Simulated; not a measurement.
# Si2As3: a trial structure relaxed, part 2 of 3

Where does Si2As3 go from the start given, A-type sesquioxide type (P-3m1, No. 164)?

DFT r2SCAN, scalar-relativistic, plane waves, PAW.

## 3. Rough relaxation on the coarse mesh

File input.yaml:

```yaml
crystal:
  lattice:
    - [4.0594176294, 0.0, 0.0]
    - [-2.0297088147, 3.5155587916, 0.0]
    - [0.0, 0.0, 6.3157944335]
  atoms:
    - { symbol: Si, position: [0.3333333333, 0.6666666667, 0.245] }
    - { symbol: Si, position: [0.6666666667, 0.3333333333, 0.755] }
    - { symbol: As, position: [0.0, 0.0, 0.0] }
    - { symbol: As, position: [0.3333333333, 0.6666666667, 0.645] }
    - { symbol: As, position: [0.6666666667, 0.3333333333, 0.355] }
basis:
  ecutwfc: 500
kpoints:
  mp_grid: { grid: [6, 6, 4] }
hamiltonian:
  xc: r2scan
scf:
  occupations: { method: gaussian, width: 0.1 }
  lower_state_search: "off"
output:
  forces: true
  stress: true
  eigenvalues: true
relax:
  adjacent_minimum: "off"
  f_tol: 0.04
  max_steps: 70
  cell: { stress_tol: 0.4 }
```

On the command line:

```console
> dft run input.yaml --threads 1 --pin off --max-ram 2560MiB --backend cpu --events-out ev --progress --plain --runs-dir out
```

What it wrote:

```text
Warning: RAYON_NUM_THREADS=1 ignored (pool sized by the plan → 1); use --threads N
Engine: dft, aarch64-unknown-linux-gnu
Pseudopotentials: kind: paw
Pseudopotential: Si, paw, valence charge 4, recommended cutoff 500 eV (meta_gga), Si.paw
Pseudopotential: As, paw, valence charge 15, recommended cutoff 500 eV (meta_gga), As.paw
Functional definition: r2SCAN
  parameter k0 = 0.174
  parameter k1 = 0.065
  parameter a1 = 4.9479
  exchange = r2scan_x(k0 = k0, k1 = k1, a1 = a1)
  correlation = r2scan_c
Crystal: 5 atoms, lattice volume = 90.133 Å³
Basis set: ecut = 500 eV, 2309 PW (Γ), exchange–correlation on 120×120×192 points (64 copies of the dense FFT grid, shifted against one another)
Bands: 32, of which v1, the nominal top of the filled ones, is band 27 counted from 1 (26 counted from 0)
Symmetry: 12 space group operations
Space group: P-3m1 (ITA 164), of the structure as read, at distance tolerance 4.5e-5 Å
k-points: 24 of 144
Non-local potential: Si, projectors of the file, l = 0: 2, l = 1: 2, l = 2: 2
Non-local potential: As, projectors of the file, l = 0: 2, l = 1: 2, l = 2: 3, l = 3: 1
PAW form: soft (Blöchl's): semilocal exchange-correlation on the pseudo side does not see the compensation charge
PAW frozen core: Si, regenerated for the run's functional (the file was generated under x = pbe(κ = 0.804, μ = 0.2195149727645171), c = pbe(β = 0.06672455060314922))
PAW frozen core: As, regenerated for the run's functional (the file was generated under x = pbe(κ = 0.804, μ = 0.2195149727645171), c = pbe(β = 0.06672455060314922))
PAW one-centre angular grid: Si, 302 points (default); XC on 160 Gauss nodes
PAW one-centre angular grid: As, 590 points (default); XC on 160 Gauss nodes
Initial density: superposition of atomic densities (neutral atoms: chi_scale 0, normalization atom), corrected by the library's trained network
Initial wavefunctions: pseudopotential atomic-orbital guess
Functional: x = r2scan, c = r2scan; τ floored in thin density (d = 2e-4 eV/Å³)
SCF iter   1: F=-15868.825074 eV  HF=-15868.889917 eV  |F-HF|=6.48e-2  |Δ(HF+E_count)|=         —  Δρ=7.07e-3  dr2=1.37e-1  dr2_τ=1.32e-2  ethr=1.77e-3  ⟨swp⟩=6.3  Hψ=3320  notcnv=0
preconditioner: auto → Kerker (q_TF=auto, 2.497 Å⁻¹)  [metal: Δε(μ)=0.023 eV  Ē_g=9.129 eV  σ=0.100 eV  W_gap=0.13  n_scr=22 (ndim 8)  ℏωp=18.8 eV  f_vac=0.006  D(μ)=4.58/eV (n_scr^D=36)]
SCF iter   2: F=-15868.893043 eV  HF=-15868.927843 eV  |F-HF|=3.48e-2  |Δ(HF+E_count)|=   3.79e-2  Δρ=4.28e-3  dr2=4.65e-2  dr2_τ=1.36e-4  ethr=2.58e-4  ⟨swp⟩=3.0  Hψ=1794  notcnv=0  defer=18
SCF iter   3: F=-15868.914377 eV  HF=-15868.920045 eV  |F-HF|=5.67e-3  |Δ(HF+E_count)|=   7.80e-3  Δρ=1.70e-3  dr2=7.17e-3  dr2_τ=2.67e-5  ethr=8.78e-5  ⟨swp⟩=2.1  Hψ=993  notcnv=0  defer=18
SCF iter   4: F=-15868.918600 eV  HF=-15868.918698 eV  |F-HF|=9.85e-5  |Δ(HF+E_count)|=   1.35e-3  Δρ=6.08e-4  dr2=5.08e-4  dr2_τ=2.88e-6  ethr=1.35e-5  ⟨swp⟩=2.2  Hψ=1123  notcnv=0  defer=18
SCF iter   5: F=-15868.918747 eV  HF=-15868.918767 eV  |F-HF|=1.98e-5  |Δ(HF+E_count)|=   6.87e-5  Δρ=1.64e-4  dr2=6.32e-5  dr2_τ=8.53e-7  ethr=9.59e-7  ⟨swp⟩=2.0  Hψ=1097  notcnv=0  defer=18
SCF iter   6: F=-15868.918765 eV  HF=-15868.918773 eV  |F-HF|=7.89e-6  |Δ(HF+E_count)|=   6.00e-6  Δρ=7.06e-5  dr2=1.18e-5  dr2_τ=6.59e-8  ethr=1.19e-7  ⟨swp⟩=2.0  Hψ=1156  notcnv=0  defer=18
SCF iter   7: F=-15868.918769 eV  HF=-15868.918772 eV  |F-HF|=2.39e-6  |Δ(HF+E_count)|=   1.23e-6  Δρ=3.52e-5  dr2=2.10e-6  dr2_τ=2.15e-8  ethr=2.24e-8  ⟨swp⟩=2.0  Hψ=1393  notcnv=0  defer=18
SCF iter   8: F=-15868.918771 eV  HF=-15868.918771 eV  |F-HF|=4.09e-8  |Δ(HF+E_count)|=   9.70e-7  Δρ=1.35e-5  dr2=2.02e-7  dr2_τ=1.77e-9  ethr=3.97e-9  ⟨swp⟩=2.0  Hψ=1393  notcnv=0  defer=18
SCF iter   9: F=-15868.918771 eV  HF=-15868.918771 eV  |F-HF|=5.59e-9  |Δ(HF+E_count)|=   9.92e-8  Δρ=3.41e-6  dr2=1.02e-8  dr2_τ=1.34e-10  ethr=1.89e-10  ⟨swp⟩=7.9  Hψ=2991  notcnv=0
SCF 1 converged in 9 iterations: F = -15868.918771 eV  dr2 = 1.02e-8
relax step   1: F+E_penalty+E_count = -15868.91877078 eV  Δ(F+E_penalty+E_count) = +0.000e0 eV  max|allowed force component| = 1.033e0 eV/Å  Δτ_max = 0.0000 Å  P = +6.940 GPa  Ω = 90.133 Å³  (9 SCF iters, dr2 threshold 1.00e-7 eV, accepted)
Crystal: 5 atoms, lattice volume = 95.950 Å³
Basis set: ecut = 500 eV, 2429 PW (Γ), exchange–correlation on 120×120×192 points (64 copies of the dense FFT grid, shifted against one another)
Initial density: handed on by an earlier stage of this run
Initial wavefunctions: those handed on with the density
iter 1 solved again at ethr=3.37e-5 eV; its pass at ethr=3.10e-3 eV (dr2=1.79e-2 eV) is discarded
SCF iter   1: F=-15869.123064 eV  HF=-15869.058964 eV  |F-HF|=6.41e-2  |Δ(HF+E_count)|=         —  Δρ=3.01e-3  dr2=1.79e-2  dr2_τ=1.41e-2  ethr=3.37e-5  ⟨swp⟩=1.5  Hψ=4155  notcnv=0
preconditioner: auto → LDOS  [metal: Δε(μ)=0.072 eV  Ē_g=8.722 eV  σ=0.100 eV  W_gap=0.36  n_scr=22 (ndim 8)  ℏωp=18.2 eV  f_vac=0.011  D(μ)=4.37/eV (n_scr^D=34)  β→1.0]
SCF iter   2: F=-15869.135695 eV  HF=-15869.136220 eV  |F-HF|=5.25e-4  |Δ(HF+E_count)|=   7.73e-2  Δρ=1.48e-3  dr2=2.82e-3  dr2_τ=3.39e-5  ethr=3.37e-5  ⟨swp⟩=2.0  Hψ=1272  notcnv=0
preconditioner: auto → Kerker (q_TF=auto, 2.471 Å⁻¹)  [metal: Δε(μ)=0.079 eV  Ē_g=8.743 eV  σ=0.100 eV  W_gap=0.40  n_scr=22 (ndim 8)  ℏωp=18.2 eV  f_vac=0.009  D(μ)=4.25/eV (n_scr^D=34)  β→0.5]
SCF iter   3: F=-15869.136176 eV  HF=-15869.136320 eV  |F-HF|=1.44e-4  |Δ(HF+E_count)|=   9.97e-5  Δρ=7.53e-4  dr2=8.17e-4  dr2_τ=4.77e-6  ethr=5.31e-6  ⟨swp⟩=2.8  Hψ=1522  notcnv=0
SCF iter   4: F=-15869.136237 eV  HF=-15869.136399 eV  |F-HF|=1.62e-4  |Δ(HF+E_count)|=   7.91e-5  Δρ=2.44e-4  dr2=1.12e-4  dr2_τ=1.33e-6  ethr=1.54e-6  ⟨swp⟩=2.0  Hψ=1503  notcnv=0
SCF iter   5: F=-15869.136321 eV  HF=-15869.136331 eV  |F-HF|=9.65e-6  |Δ(HF+E_count)|=   6.84e-5  Δρ=1.21e-4  dr2=3.06e-5  dr2_τ=1.27e-7  ethr=2.11e-7  ⟨swp⟩=2.0  Hψ=1409  notcnv=0
SCF iter   6: F=-15869.136327 eV  HF=-15869.136328 eV  |F-HF|=1.26e-6  |Δ(HF+E_count)|=   2.39e-6  Δρ=3.64e-5  dr2=2.40e-6  dr2_τ=1.58e-8  ethr=5.78e-8  ⟨swp⟩=2.2  Hψ=1004  notcnv=0
SCF iter   7: F=-15869.136327 eV  HF=-15869.136328 eV  |F-HF|=7.50e-7  |Δ(HF+E_count)|=   1.04e-7  Δρ=1.98e-5  dr2=9.94e-7  dr2_τ=6.40e-9  ethr=9.43e-10  ⟨swp⟩=5.7  Hψ=3338  notcnv=0
SCF iter   8: F=-15869.136328 eV  HF=-15869.136328 eV  |F-HF|=2.18e-8  |Δ(HF+E_count)|=   9.59e-8  Δρ=8.59e-6  dr2=1.07e-7  dr2_τ=7.34e-10  ethr=9.43e-10  ⟨swp⟩=5.0  Hψ=2987  notcnv=0
SCF 2 converged in 8 iterations: F = -15869.136328 eV  dr2 = 1.07e-7
relax step   2: F+E_penalty+E_count = -15869.13632812 eV  Δ(F+E_penalty+E_count) = -2.176e-1 eV  max|allowed force component| = 5.595e-1 eV/Å  Δτ_max = 0.0463 Å  P = +0.524 GPa  Ω = 95.950 Å³  energy of the carried Pulay correction = -6.043e-4 eV  (8 SCF iters, dr2 threshold 5.00e-7 eV, accepted)
Crystal: 5 atoms, lattice volume = 95.913 Å³
Basis set: ecut = 500 eV, 2443 PW (Γ), exchange–correlation on 120×120×192 points (64 copies of the dense FFT grid, shifted against one another)
iter 1 solved again at ethr=1.08e-4 eV; its pass at ethr=3.10e-3 eV (dr2=5.70e-2 eV) is discarded
SCF iter   1: F=-15869.221996 eV  HF=-15869.180621 eV  |F-HF|=4.14e-2  |Δ(HF+E_count)|=         —  Δρ=5.40e-3  dr2=5.64e-2  dr2_τ=3.55e-2  ethr=1.08e-4  ⟨swp⟩=1.0  Hψ=4831  notcnv=0
preconditioner: auto → Kerker (q_TF=auto, 2.471 Å⁻¹)  [metal: Δε(μ)=0.059 eV  Ē_g=8.721 eV  σ=0.100 eV  W_gap=0.32  n_scr=22 (ndim 8)  ℏωp=18.2 eV  f_vac=0.006  D(μ)=2.44/eV (n_scr^D=22)]
SCF iter   2: F=-15869.249881 eV  HF=-15869.262941 eV  |F-HF|=1.31e-2  |Δ(HF+E_count)|=   8.23e-2  Δρ=3.49e-3  dr2=2.19e-2  dr2_τ=5.77e-5  ethr=1.06e-4  ⟨swp⟩=2.0  Hψ=1272  notcnv=0
SCF iter   3: F=-15869.261097 eV  HF=-15869.262283 eV  |F-HF|=1.19e-3  |Δ(HF+E_count)|=   6.59e-4  Δρ=7.36e-4  dr2=1.20e-3  dr2_τ=2.09e-5  ethr=4.13e-5  ⟨swp⟩=2.7  Hψ=1359  notcnv=0
SCF iter   4: F=-15869.262099 eV  HF=-15869.262094 eV  |F-HF|=4.99e-6  |Δ(HF+E_count)|=   1.89e-4  Δρ=3.97e-4  dr2=1.34e-4  dr2_τ=1.96e-6  ethr=2.26e-6  ⟨swp⟩=2.0  Hψ=1513  notcnv=0
SCF iter   5: F=-15869.262120 eV  HF=-15869.262123 eV  |F-HF|=3.52e-6  |Δ(HF+E_count)|=   2.93e-5  Δρ=2.07e-4  dr2=5.41e-5  dr2_τ=3.85e-7  ethr=2.52e-7  ⟨swp⟩=2.1  Hψ=1317  notcnv=0
SCF iter   6: F=-15869.262131 eV  HF=-15869.262133 eV  |F-HF|=2.09e-6  |Δ(HF+E_count)|=   1.02e-5  Δρ=7.57e-5  dr2=9.25e-6  dr2_τ=5.69e-8  ethr=1.02e-7  ⟨swp⟩=2.4  Hψ=1126  notcnv=0
SCF iter   7: F=-15869.262134 eV  HF=-15869.262135 eV  |F-HF|=6.43e-7  |Δ(HF+E_count)|=   1.21e-6  Δρ=1.58e-5  dr2=6.70e-7  dr2_τ=4.22e-9  ethr=1.75e-8  ⟨swp⟩=2.0  Hψ=1131  notcnv=0
SCF iter   8: F=-15869.262134 eV  HF=-15869.262134 eV  |F-HF|=7.38e-8  |Δ(HF+E_count)|=   1.49e-7  Δρ=6.48e-6  dr2=1.21e-7  dr2_τ=5.43e-10  ethr=9.43e-10  ⟨swp⟩=5.1  Hψ=3301  notcnv=0
SCF 3 converged in 8 iterations: F = -15869.262134 eV  dr2 = 1.21e-7
relax step   3: F+E_penalty+E_count = -15869.26213428 eV  Δ(F+E_penalty+E_count) = -1.258e-1 eV  max|allowed force component| = 5.808e-1 eV/Å  Δτ_max = 0.1209 Å  P = -0.356 GPa  Ω = 95.913 Å³  energy of the carried Pulay correction = -6.005e-4 eV  (8 SCF iters, dr2 threshold 5.00e-7 eV, accepted)
[... from here on, the SCF cycles and remarks between the steps are left out ...]
relax step   4: F+E_penalty+E_count = -15869.50527219 eV  Δ(F+E_penalty+E_count) = -2.431e-1 eV  max|allowed force component| = 8.866e-1 eV/Å  Δτ_max = 0.1544 Å  P = -0.312 GPa  Ω = 94.675 Å³  energy of the carried Pulay correction = -4.751e-4 eV  (8 SCF iters, dr2 threshold 5.00e-7 eV, accepted)
relax step   5: F+E_penalty+E_count = -15870.00731533 eV  Δ(F+E_penalty+E_count) = -5.020e-1 eV  max|allowed force component| = 5.971e-1 eV/Å  Δτ_max = 0.0554 Å  P = -0.982 GPa  Ω = 93.956 Å³  energy of the carried Pulay correction = -4.014e-4 eV  (7 SCF iters, dr2 threshold 5.00e-7 eV, accepted)
relax step   6: F+E_penalty+E_count = -15870.45822784 eV  Δ(F+E_penalty+E_count) = -4.509e-1 eV  max|allowed force component| = 5.244e-1 eV/Å  Δτ_max = 0.0337 Å  P = -0.091 GPa  Ω = 92.324 Å³  energy of the carried Pulay correction = -2.320e-4 eV  (7 SCF iters, dr2 threshold 5.00e-7 eV, accepted)
relax step   7: F+E_penalty+E_count = -15870.61444031 eV  Δ(F+E_penalty+E_count) = -1.562e-1 eV  max|allowed force component| = 1.166e0 eV/Å  Δτ_max = 0.1089 Å  P = +4.141 GPa  Ω = 91.075 Å³  energy of the carried Pulay correction = -1.005e-4 eV  (8 SCF iters, dr2 threshold 5.00e-7 eV, accepted)
relax step   8: F+E_penalty+E_count = -15870.76212477 eV  Δ(F+E_penalty+E_count) = -1.477e-1 eV  max|allowed force component| = 5.487e-1 eV/Å  Δτ_max = 0.1271 Å  P = +2.242 GPa  Ω = 90.914 Å³  energy of the carried Pulay correction = -8.335e-5 eV  (8 SCF iters, dr2 threshold 5.00e-7 eV, accepted)
relax step   9: F+E_penalty+E_count = -15870.82297438 eV  Δ(F+E_penalty+E_count) = -6.085e-2 eV  max|allowed force component| = 2.277e-1 eV/Å  Δτ_max = 0.0483 Å  P = +0.101 GPa  Ω = 93.534 Å³  energy of the carried Pulay correction = -3.579e-4 eV  (7 SCF iters, dr2 threshold 5.00e-7 eV, accepted)
relax step  10: F+E_penalty+E_count = -15870.83412918 eV  Δ(F+E_penalty+E_count) = -1.115e-2 eV  max|allowed force component| = 8.778e-2 eV/Å  Δτ_max = 0.0289 Å  P = -0.093 GPa  Ω = 94.482 Å³  energy of the carried Pulay correction = -4.554e-4 eV  (6 SCF iters, dr2 threshold 5.00e-7 eV, accepted)
relax step  11: F+E_penalty+E_count = -15870.83545314 eV  Δ(F+E_penalty+E_count) = -1.324e-3 eV  max|allowed force component| = 6.003e-3 eV/Å  Δτ_max = 0.0120 Å  P = +0.041 GPa  Ω = 94.703 Å³  energy of the carried Pulay correction = -4.779e-4 eV  (5 SCF iters, dr2 threshold 4.82e-7 eV, accepted)
relax step  12: F+E_penalty+E_count = -15870.86030882 eV  Δ(F+E_penalty+E_count) = -2.486e-2 eV  max|allowed force component| = 5.025e-3 eV/Å  Δτ_max = 0.0000 Å  P = +0.389 GPa  Ω = 94.703 Å³  stress off target by 1.07e0 GPa  SCF on the basis re-selected at this cell (its energy is not comparable with the rows above)  (5 SCF iters)
relax step  13: F+E_penalty+E_count = -15870.86370163 eV  Δ(F+E_penalty+E_count) = -3.393e-3 eV  max|allowed force component| = 3.007e-3 eV/Å  Δτ_max = 0.0102 Å  P = +0.154 GPa  Ω = 95.375 Å³  energy of the carried Pulay correction = -6.343e-5 eV  (6 SCF iters, dr2 threshold 5.00e-7 eV, accepted)
iter 1 solved again at ethr=4.87e-8 eV; its pass at ethr=3.10e-3 eV (dr2=2.58e-5 eV) is discarded
SCF iter   1: F=-15870.863765 eV  HF=-15870.863763 eV  |F-HF|=2.72e-6  |Δ(HF+E_count)|=         —  Δρ=1.94e-5  dr2=6.63e-8  dr2_τ=7.44e-9  ethr=4.87e-8  ⟨swp⟩=3.3  Hψ=5179  notcnv=0
preconditioner: auto → Kerker (q_TF=auto, 2.474 Å⁻¹)  [metal: Δε(μ)=0.035 eV  Ē_g=9.155 eV  σ=0.100 eV  W_gap=0.19  n_scr=24 (ndim 8)  ℏωp=18.2 eV  f_vac=0.005  D(μ)=1.90/eV (n_scr^D=4)]
SCF iter   2: F=-15870.863767 eV  HF=-15870.863767 eV  |F-HF|=7.05e-7  |Δ(HF+E_count)|=   3.93e-6  Δρ=1.03e-5  dr2=4.06e-8  dr2_τ=1.47e-8  ethr=1.25e-10  ⟨swp⟩=2.6  Hψ=1378  notcnv=0
SCF iter   3: F=-15870.863767 eV  HF=-15870.863767 eV  |F-HF|=4.32e-9  |Δ(HF+E_count)|=   7.19e-7  Δρ=1.68e-6  dr2=1.00e-8  dr2_τ=5.25e-11  ethr=7.67e-11  ⟨swp⟩=2.0  Hψ=1029  notcnv=0
SCF iter   4: F=-15870.863767 eV  HF=-15870.863767 eV  |F-HF|=2.13e-8  |Δ(HF+E_count)|=   2.22e-8  Δρ=1.80e-6  dr2=1.91e-9  dr2_τ=4.63e-10  ethr=6.04e-12  ⟨swp⟩=3.4  Hψ=3126  notcnv=0
SCF 14 converged in 4 iterations: F = -15870.863767 eV  dr2 = 1.91e-9
relax step  14: F+E_penalty+E_count = -15870.86376728 eV  Δ(F+E_penalty+E_count) = -6.565e-5 eV  max|allowed force component| = 2.963e-3 eV/Å  Δτ_max = 0.0000 Å  P = +0.154 GPa  Ω = 95.375 Å³  stress off target by 3.85e-1 GPa  SCF on the basis re-selected at this cell (its energy is not comparable with the rows above)  (4 SCF iters)
basis re-selected at this cell: Δ(F+E_penalty+E_count) = -6.565e-5 eV, ΔP = -0.000 GPa vs the last step (what re-selecting the basis moved, of the pressure what is left beyond the Pulay correction that the steps carried, after the strain that the cell walked since its last selection, with what the two solves' SCF thresholds leave and, on support functions, any second-order correction that the steps lacked; it is no measure of the basis error at this ecutwfc). This SCF's stress stands 3.85e-1 GPa from its target on what of the cell is left free (relax.cell.stress_tol is 4.00e-1 GPa) and its largest allowed force component is 2.96e-3 eV/Å (relax.f_tol is 4.00e-2 eV/Å): within both
SCF converged after 4 iterations
Free energy (F): -15870.863767 eV
Harris-Foulkes:  -15870.863767 eV  (|F-HF|=2.13e-8)
Internal energy: -15870.854246 eV  (E = F + TS)
E sigma→0 (E₀):  -15870.859007 eV
Entropy (-TS):   -0.009521 eV (-1.904 meV/atom)
Fermi energy:    9.781314 eV
--- Per-component energies (eV) ---
  E_band       = -707.093965
  E_kinetic    = 391.256253
  E_local      = -5333.705098  (includes V_loc(G=0)·N_el)
  E_nonlocal   = -1962.397030
  E_hartree    = 2938.688492
  E_xc         = -326.482920
  E_vxc        = -354.650022  (∫ρ·V_xc dr)
  E_paw        = -6580.431242  (= ΣΔE_a)
  E_vpaw       = 657.457388  (= ΣTr[D̂ρ^β])
  E_aug_tail   = -0.000010  (compensation charges beyond the density's cutoff)
  E_vtau       = 17.567152  (kinetic-family band-sum trace: ∫τ·v_τ [+ j·A + Jᵃ·Aᵃ] dr)
  E_ewald      = -4993.257602
  E_core_change = -4.525089  (= ΣΔE_core)
  E_smearing   = -0.009521  (= −TS)
  E_closure    = 0.000000  (closes the sum)
  Σ components = -15870.863767   (vs F -15870.863767, Δ=0.00e0)
--- Forces (eV/Å), atoms counted from 1 ---
  atom   1  Si     0.00000000    -0.00000000     0.00232496
  atom   2  Si     0.00000000     0.00000000    -0.00232496
  atom   3  As     0.00000000    -0.00000000     0.00000000
  atom   4  As    -0.00000000     0.00000000     0.00296256
  atom   5  As    -0.00000000     0.00000000    -0.00296256
  max |Σ_I F_I| component: 3.47e-18 eV/Å
--- Stress (GPa, compression-positive) ---
        0.038672      -0.000000      -0.000000
       -0.000000       0.038672       0.000000
        0.000000       0.000000       0.385083
  P = ⅓ Tr σ = 0.1541 GPa (1.541 kbar)
--- Band table (eV; the first three rows and the last of 24) ---
  k-point 0: bands = ["-26.7456", "-26.7456", "-26.7270", "-26.7270", "-26.7174", "-26.3720", "-26.3720", "-26.3707", "-26.3707", "-26.3675", "-26.3671", "-26.3547", "-26.3547", "-26.3516", "-26.3516", "-5.1492", "-3.6799", "-2.4459", "3.4478", "4.8911", "9.0209", "9.0209", "9.2836", "9.2836", "9.6933", "9.6933", "10.8636", "11.7159", "12.7690", "12.7690", "12.9496", "13.2232"]
  k-point 1: bands = ["-26.7456", "-26.7456", "-26.7270", "-26.7270", "-26.7174", "-26.3720", "-26.3720", "-26.3707", "-26.3707", "-26.3675", "-26.3671", "-26.3547", "-26.3547", "-26.3516", "-26.3516", "-5.0689", "-3.9869", "-2.0624", "2.5721", "6.1036", "9.0443", "9.0443", "9.3109", "9.3109", "9.6243", "9.6243", "9.7796", "12.2315", "12.7532", "12.7532", "12.9758", "13.1543"]
  k-point 2: bands = ["-26.7456", "-26.7456", "-26.7270", "-26.7270", "-26.7174", "-26.3720", "-26.3720", "-26.3707", "-26.3707", "-26.3675", "-26.3671", "-26.3547", "-26.3547", "-26.3515", "-26.3515", "-4.9537", "-4.2590", "-1.7187", "1.9920", "7.6479", "8.3053", "9.0679", "9.0679", "9.3650", "9.3650", "9.5287", "9.5287", "12.6790", "12.6998", "12.7367", "12.7367", "13.1779"]
  k-point 23: bands = ["-26.7434", "-26.7434", "-26.7282", "-26.7282", "-26.7145", "-26.3746", "-26.3729", "-26.3729", "-26.3689", "-26.3642", "-26.3642", "-26.3519", "-26.3507", "-26.3507", "-26.3494", "-1.4514", "-1.2340", "-1.2340", "1.1568", "1.1568", "3.7440", "5.3173", "5.3173", "6.0224", "6.9433", "6.9433", "8.2037", "12.6191", "12.6191", "15.3961", "15.5047", "15.5047"]
--- Relaxed structure (12 steps of the walk, 12 accepted, 2 SCFs on fresh bases) ---
  F+E_penalty+E_count = -15870.86376728 eV   max|allowed force component| = 2.963e-3 eV/Å   (the final SCF, on the basis selected at the relaxed cell)
  cell:  # Å, volume = 95.3749 Å³
    - [3.6247024280661746, 1.0026361727051118e-32, 1.1159776530978637e-32]
    - [-1.8123512140330873, 3.139084383864444, 2.863464178171777e-17]
    - [1.0128299723814014e-32, 5.144289198108921e-17, 8.382209808049017]
  atoms:
    - { symbol: Si, position: [0.3333333333333333, 0.6666666666666666, 0.1963001498732816] }
    - { symbol: Si, position: [0.6666666666666666, 0.3333333333333333, 0.8036998501267181] }
    - { symbol: As, position: [-9.696162547677797e-34, -3.0085018925445513e-34, -5.493286693358958e-20] }
    - { symbol: As, position: [0.3333333333333333, 0.6666666666666666, 0.6560471193001604] }
    - { symbol: As, position: [0.6666666666666666, 0.3333333333333333, 0.34395288069983965] }
```

It took 3 min on 1 thread of Arm Neoverse V2, shared host; peak memory 0.59 GiB.

Step by step:

| step | E - E(step 1) (eV/cell) | largest force component (eV/Å) | pressure (GPa) | volume (Å³) |
| --- | --- | --- | --- | --- |
| 1 | 0.0000 | 1.0326 | 6.94 | 90.13 |
| 2 | -0.2176 | 0.5595 | 0.52 | 95.95 |
| 3 | -0.3434 | 0.5808 | -0.36 | 95.91 |
| 4 | -0.5865 | 0.8866 | -0.31 | 94.68 |
| 5 | -1.0885 | 0.5971 | -0.98 | 93.96 |
| 6 | -1.5395 | 0.5244 | -0.09 | 92.32 |
| 7 | -1.6957 | 1.1656 | 4.14 | 91.08 |
| 8 | -1.8434 | 0.5487 | 2.24 | 90.91 |
| 9 | -1.9042 | 0.2278 | 0.10 | 93.53 |
| 10 | -1.9154 | 0.0878 | -0.09 | 94.48 |
| 11 | -1.9167 | 0.0060 | 0.04 | 94.70 |
| 12 | -1.9415 | 0.0050 | 0.39 | 94.70 |
| 13 | -1.9449 | 0.0030 | 0.15 | 95.37 |
| 14 | -1.9450 | 0.0030 | 0.15 | 95.37 |

Step 1 is the start. Steps 12, 14 each repeat the geometry before them on a plane-wave basis chosen anew, so the energy can jump there without any move.

|  | before | after | change |
| --- | --- | --- | --- |
| a (Å) | 4.059 | 3.625 | -10.7 % |
| b (Å) | 4.059 | 3.625 | -10.7 % |
| c (Å) | 6.316 | 8.382 | +32.7 % |
| volume (Å³/atom) | 18.03 | 19.07 | +5.8 % |
| shortest distance (Å) | 2.445 | 2.431 | -0.5 % |
| space group (0.01 Å) | P-3m1 | P-3m1 | same |

The run keeps the 12 symmetry operations of the start, so it could not have lowered the symmetry.

[end of part 2 of 3]
